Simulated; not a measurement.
# H alone in a box

A gas-phase reference: H in a box wide enough to part it from its images, to get its energy.

Computed with an electronic-structure code (DFT LDA, scalar-relativistic, plane waves, PAW, unless a step's input says otherwise).

## (1) The structure to begin with

Structure file:

```xyz
1

H     7.5000    7.7500    8.0000
```

## (2) Single point

Input file input.yaml:

```yaml
crystal:
  lattice:
    - [15.0, 0.0, 0.0]
    - [0.0, 15.5, 0.0]
    - [0.0, 0.0, 16.0]
  atoms:
    - { symbol: H, position: [0.5, 0.5, 0.5], spin: 1.0 }
  symmetry: { detect: false }
basis:
  ecutwfc: 420
kpoints:
  mp_grid: { grid: [1, 1, 1] }
hamiltonian:
  xc: lda
scf:
  occupations: { method: gaussian, width: 0.005 }
output:
  forces: true
  eigenvalues: true
  populations: true
magnetization:
  spin_polarized: true
```

Command:

```bash
dft run input.yaml --threads 1 --pin off --max-ram 2560MiB --backend cpu --events-out ev --progress --plain --runs-dir out
```

Output (excerpt; [...] marks lines left out):

```text
Warning: RAYON_NUM_THREADS=1 ignored (pool sized by the plan → 1); use --threads N
[...]
Pseudopotentials: kind: paw
Pseudopotential: H, paw, valence charge 1, recommended cutoff 420 eV (normal), H.paw
Functional definition: SPW92
[...]
Crystal: 1 atoms, lattice volume = 3720.000 Å³
Basis set: ecut = 420 eV, 72689 PW (Γ)
Bands: 5, of which v1, the nominal top of the filled ones, is band 1 counted from 1 (0 counted from 0)
Symmetry: 1 space group operations
k-points: 1
[...]
Starting moments: Σ|m| = 1 μB on 1 of 1 site
[...]
SCF iter   1: F=—  HF=-13.014980 eV  |F-HF|=—  |Δ(HF+E_count)|=         —  Δρ=4.70e-4 (↑4.70e-4 ↓1.94e-4)  dr2=3.37e-3  dr2_m=3.72e-3  M=1.000 μB ∫|m|=1.013 μB  β_m=1.00  ethr=3.40e-4  ⟨swp⟩=1.0  Hψ=148  notcnv=0
[...]
spin=Collinear: Resta preconditioning applied to the charge; magnetization (m = ρ↑ − ρ↓) channel mixes plain (no charge-response kernel on spin).
[...]
spin-set hold released at iteration 2 (site moments show no strong build): the magnetisation degrees of freedom join the quasi-Newton model from the next iteration; the mixer history was kept
[...]
SCF iter  14: F=-13.024650 eV  HF=-13.024650 eV  |F-HF|=1.60e-14  |Δ(HF+E_count)|=  5.33e-15  Δρ=2.50e-15 (↑2.50e-15 ↓8.20e-18)  dr2=7.73e-26  dr2_m=5.34e-26  M=1.000 μB ∫|m|=1.013 μB  ethr=1.00e-12  ⟨swp⟩=1.0  Hψ=24  notcnv=0
[...]
iteration 14: the least curvature of the free energy that was read at this close is 0.919 (0.979 in the run's own bands): not negative
SCF converged after 14 iterations
an eigenvalue changed by more than its tolerance at an iteration that met the thresholds in force, so the SCF went on 1 time: the last check found none over its tolerance
Magnetization: 1.0000 μB (1.0000 up, 0.0000 down)
Absolute magnetization: 1.0132 μB (∫|ρ↑−ρ↓|, with the PAW one-centre terms)
Spin contamination: 0.0000 ħ² per cell (⟨S²⟩ above its minimum at these occupations)
Per-site moments (μB) at R_I (Å): [(1.000003900607963, 6.1875)]
Free energy (F): -13.024650 eV
[...]
E sigma→0 (E₀):  -13.024650 eV
Fermi energy:    -4.954960 eV
[...]
--- Forces (eV/Å), atoms counted from 1 ---
  atom   1  H     -0.00000000     0.00000000     0.00000000
[...]
--- Band table (eV) ---
  k-point 0 ↑: bands = ["-7.3121", "-0.0625", "0.4253", "0.4518", "0.4807"]
[...]
--- Löwdin populations: 1 site ---
  site symbol       q [e]    m [muB]
     0      H      0.9991     0.9991
  spilling = 0.000920 (of n_electrons = 1.000000)
```

Run time: 62 s. Hardware: 1 thread of AMD EPYC (Zen 3), shared host; peak memory 1.5 GiB.

Per atom:

| atom | moment in the atom's sphere (μB) | Löwdin electrons |
| --- | --- | --- |
| H1 | 1.00 | 1.00 |

## (3) Results

| quantity | value |
| --- | --- |
| energy | -13.0247 eV |
| spin moment | 1.00 μB |
| gap between highest filled and lowest empty level | 4.71 eV |

**Reading.** It carries 1.0 μB, that is 1 unpaired electron. The total energy has meaning only in differences with runs on the same PAW files.
